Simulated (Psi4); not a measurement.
**CCSD(T)/def2-SVP (core potential, sweep point 7) run of TlI (thallium iodide)**

What is the energy change on altering one bond length of TlI (thallium iodide) at CCSD(T)/def2-SVP (core potential, sweep point 7)? 

Program for the calculation: Psi4 1.11.

**1. Starting point**

TlI: 2 atoms, total charge 0, spin state singlet. As SMILES, `[I][Tl]`. Geometry: a GFN2-xTB relaxation, a rough one for these elements and not checked as a minimum.

Bond lengths: I1–Tl2 2.824 Å.

**2. A single-point energy at CCSD(T)/def2-SVP (core potential, sweep point 7)**

Contents of input.inp:

```
memory 1600 MB

molecule mol {
  0 1
  I      0.00000000     0.00000000     0.00000000
  Tl     0.00000000     0.00000000     5.33669996
  units bohr
  symmetry c1
}

set {
  basis def2-SVP
  reference rhf
  puream true
  scf_type pk
  num_frozen_docc 8
}

e, wfn = energy("ccsd(t)", return_wfn=True)
```

Started as:

```
$ psi4 -i input.inp -o input.out -n 1
```

input.out:

```text
[...]
    !!!  WARNING: ECP capability is in beta. Please check occupations closely.  !!!
[...]
  Running in c1 symmetry.
[...]
  Nuclear repulsion =   98.375401265766499
[...]
  Multiplicity = 1
[...]
  Nalpha       = 23
  Nbeta        = 23
[...]
    Number of basis functions: 52
[...]
   @RHF iter   1:  -468.07925850498509   -4.49092e+00   9.35632e-03 DIIS/ADIIS
[...]
   @RHF iter  11:  -468.25399958925277   -2.04636e-12   3.83402e-09 DIIS
[...]
    Orbital Energies [Eh]
    ---------------------
    Doubly Occupied:
       1A     -7.684423     2A     -5.676622     3A     -5.535420
       4A     -5.531425     5A     -5.531425     6A     -3.503180
       7A     -3.503180     8A     -3.498734     9A     -2.229745
      10A     -2.227999    11A     -2.227999    12A     -2.224054
      13A     -2.224054    14A     -0.890165    15A     -0.878804
      16A     -0.878804    17A     -0.874213    18A     -0.874213
      19A     -0.824898    20A     -0.499663    21A     -0.339312
      22A     -0.339312    23A     -0.322106
[...]
  @RHF Final Energy:  -468.25399958925277
   => Energetics <=
    Nuclear Repulsion Energy =             98.3754012657664987
    One-Electron Energy =               -1016.6192993149570611
    Two-Electron Energy =                 449.9898984599377627
    Total Energy =                       -468.2539995892527713
[...]
 Multipole Moments:
 ------------------------------------------------------------------------------------
     Multipole            Electronic (a.u.)      Nuclear  (a.u.)        Total (a.u.)
 ------------------------------------------------------------------------------------
 L = 1.  Multiply by 2.5417464519 to convert [e a0] to [Debye]
 Dipole X            :          0.0000001            0.0000000            0.0000001
 Dipole Y            :          0.0000000            0.0000000            0.0000000
 Dipole Z            :         41.4517775          -39.5472645            1.9045131
 Magnitude           :                                                    1.9045131
[...]
      * MP2 total energy                      = -468.435115656095491
[...]
      * CCSD total energy                     = -468.452495194419726
[...]
      * CCSD(T) total energy                  = -468.458214364074081
[...]
```

Run time: 12 s. Hardware: 1 thread of Intel Xeon Platinum 8488C (Sapphire Rapids), shared host; peak memory 0.23 GiB.

**3. The distorted shape at the same level**

Contents of calc.in:

```
memory 1.6 GB

molecule {
  0 1
  I      0.00000000     0.00000000    -2.66836888
  Tl     0.00000000     0.00000000     5.33669996
  units bohr
  symmetry c1
}

set basis def2-SVP
set puream true
set scf_type pk
set num_frozen_docc 8

e_tot, wfn = energy("ccsd(t)", return_wfn=True)
```

Started as:

```
$ psi4 calc.in calc.out -n 1
```

calc.out:

```text
[...]
    !!!  WARNING: ECP capability is in beta. Please check occupations closely.  !!!
[...]
  Running in c1 symmetry.
[...]
  Nuclear repulsion =   65.583446000696725
[...]
  Multiplicity = 1
[...]
  Nalpha       = 23
  Nbeta        = 23
[...]
    Number of basis functions: 52
[...]
   @RHF iter   1:  -468.02672092212066   -4.77079e+00   9.42841e-03 DIIS/ADIIS
[...]
   @RHF iter  11:  -468.20114465805625   -1.87583e-11   6.89377e-09 DIIS
[...]
    Orbital Energies [Eh]
    ---------------------
    Doubly Occupied:
       1A     -7.604063     2A     -5.752874     3A     -5.454745
       4A     -5.451100     5A     -5.451100     6A     -3.578795
       7A     -3.578795     8A     -3.576309     9A     -2.148411
      10A     -2.147137    11A     -2.147137    12A     -2.143358
      13A     -2.143358    14A     -0.953334    15A     -0.953334
      16A     -0.950330    17A     -0.950330    18A     -0.949341
      19A     -0.743952    20A     -0.537105    21A     -0.261607
      22A     -0.260401    23A     -0.260401
[...]
  @RHF Final Energy:  -468.20114465805625
   => Energetics <=
    Nuclear Repulsion Energy =             65.5834460006967248
    One-Electron Energy =                -951.5745432588739732
    Two-Electron Energy =                 417.7899526001209551
    Total Energy =                       -468.2011446580562506
[...]
 Multipole Moments:
 ------------------------------------------------------------------------------------
     Multipole            Electronic (a.u.)      Nuclear  (a.u.)        Total (a.u.)
 ------------------------------------------------------------------------------------
 L = 1.  Multiply by 2.5417464519 to convert [e a0] to [Debye]
 Dipole X            :          0.0000000            0.0000000            0.0000000
 Dipole Y            :         -0.0000000            0.0000000           -0.0000000
 Dipole Z            :         65.1696014          -59.3210368            5.8485646
 Magnitude           :                                                    5.8485646
[...]
      * MP2 total energy                      = -468.370145750154734
[...]
      * CCSD total energy                     = -468.390770763670616
[...]
      * CCSD(T) total energy                  = -468.395763561308172
[...]
```

It took 14 s on 1 thread of Intel Xeon Platinum 8488C (Sapphire Rapids), shared host; peak memory 0.23 GiB.

**4. Results**

At CCSD(T)/def2-SVP (core potential, sweep point 7), 8 core orbitals frozen:

```
                                                          quantity          value
                                         first shape: total energy  -468.45821 Eh
                  first shape: HOMO energy (Hartree–Fock orbitals)       -8.76 eV
                  first shape: LUMO energy (Hartree–Fock orbitals)        0.43 eV
                first shape: HOMO–LUMO gap (Hartree–Fock orbitals)        9.20 eV
          first shape: correlation energy (8 core orbitals frozen)     -204.2 mEh
                                       first shape: (T) correction      -5.72 mEh
                                        first shape: T1 diagnostic          0.010
                                     distorted shape: total energy  -468.39576 Eh
              distorted shape: HOMO energy (Hartree–Fock orbitals)       -7.09 eV
              distorted shape: LUMO energy (Hartree–Fock orbitals)       -1.02 eV
            distorted shape: HOMO–LUMO gap (Hartree–Fock orbitals)        6.06 eV
      distorted shape: correlation energy (8 core orbitals frozen)     -194.6 mEh
                                   distorted shape: (T) correction      -4.99 mEh
                                    distorted shape: T1 diagnostic          0.018
energy change with the I1–Tl2 bond stretched from 2.824 to 4.236 Å       1.699 eV
```

**Reading.** One bond (distorted shape) is far stretched, which a spin-restricted single reference describes badly; perturbation theory on it can break down and give far too much correlation. With the I1–Tl2 bond stretched from 2.824 to 4.236 Å the energy rises by 1.70 eV (39 kcal/mol). The first shape isn't relaxed at this level, so the change isn't measured from a minimum. The triples (first shape) make up 2.8 % of the correlation energy. The triples (distorted shape) make up 2.6 % of the correlation energy.
